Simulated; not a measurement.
# LiCNO: the cost of one run

Program: an electronic-structure code. Level of theory: DFT PBEsol, scalar-relativistic, plane waves, PAW. These are calculated values, not measurements.

## (1) The system as given

Symmetry: R3m, No. 160, trigonal system. The conventional cell has a = 3.288 Å, b = 3.288 Å, c = 14.286 Å, α = 90.00°, β = 90.00°, γ = 120.00°. Li (site symmetry 3m) is surrounded by 3 N at 2.18 Å and 3 O at 2.28 Å. C (site symmetry 3m) has 1 N at 1.19 Å and 1 O at 1.23 Å as nearest neighbours. Around N (site symmetry 3m) lie 1 C at 1.19 Å. O (site symmetry 3m) is surrounded by 1 C at 1.23 Å.

Structure file:

```xyz
4
Lattice="1.6440 0.9492 4.7621 -1.6440 0.9492 4.7621 0.0000 -1.8983 4.7621" Properties=species:S:1:pos:R:3 pbc="T T T"
Li    0.0000    0.0000    0.0751
C     0.0000    0.0000    7.1068
N     0.0000    0.0000    5.9139
O     0.0000    0.0000    8.3334
```

The structure comes from the Materials Project (structure only).

## (2) A distortion that keeps the symmetry

What differs from the listed cell: strain xx, yy, zz, yz, xz, xy = +3.2, +3.2, -2.8, +0.0, +0.0, +0.0 %; atoms moved by 0.15 Å root mean square, at most 0.25 Å.

Input file input.yaml:

```yaml
crystal:
  lattice:
    - [1.6960697262, 0.9792263129, 4.6271925615]
    - [-1.6960697262, 0.9792263129, 4.6271925615]
    - [0.0, -1.9584526259, 4.6271925615]
  atoms:
    - { symbol: Li, position: [0.0046063834, 0.0046063834, 0.0046063834] }
    - { symbol: C, position: [0.4911534089, 0.4911534089, 0.4911534089] }
    - { symbol: "N", position: [0.403719836, 0.403719836, 0.403719836] }
    - { symbol: O, position: [0.6005203716, 0.6005203716, 0.6005203716] }
basis:
  ecutwfc: 420
kpoints:
  mp_grid: { grid: [9, 9, 9] }
hamiltonian:
  xc: pbesol
scf:
  occupations: { method: gaussian, width: 0.02 }
output:
  forces: true
  stress: true
  eigenvalues: true
```

Started as:

```
> dft run input.yaml --threads 1 --pin off --max-ram 1331MiB --backend cpu --events-out ev --progress --plain --runs-dir out
```

Q: Estimate wall time and peak memory on 1 thread of an x86-64 CPU, shared host.

About 10 s, with a peak of 0.38 GiB.
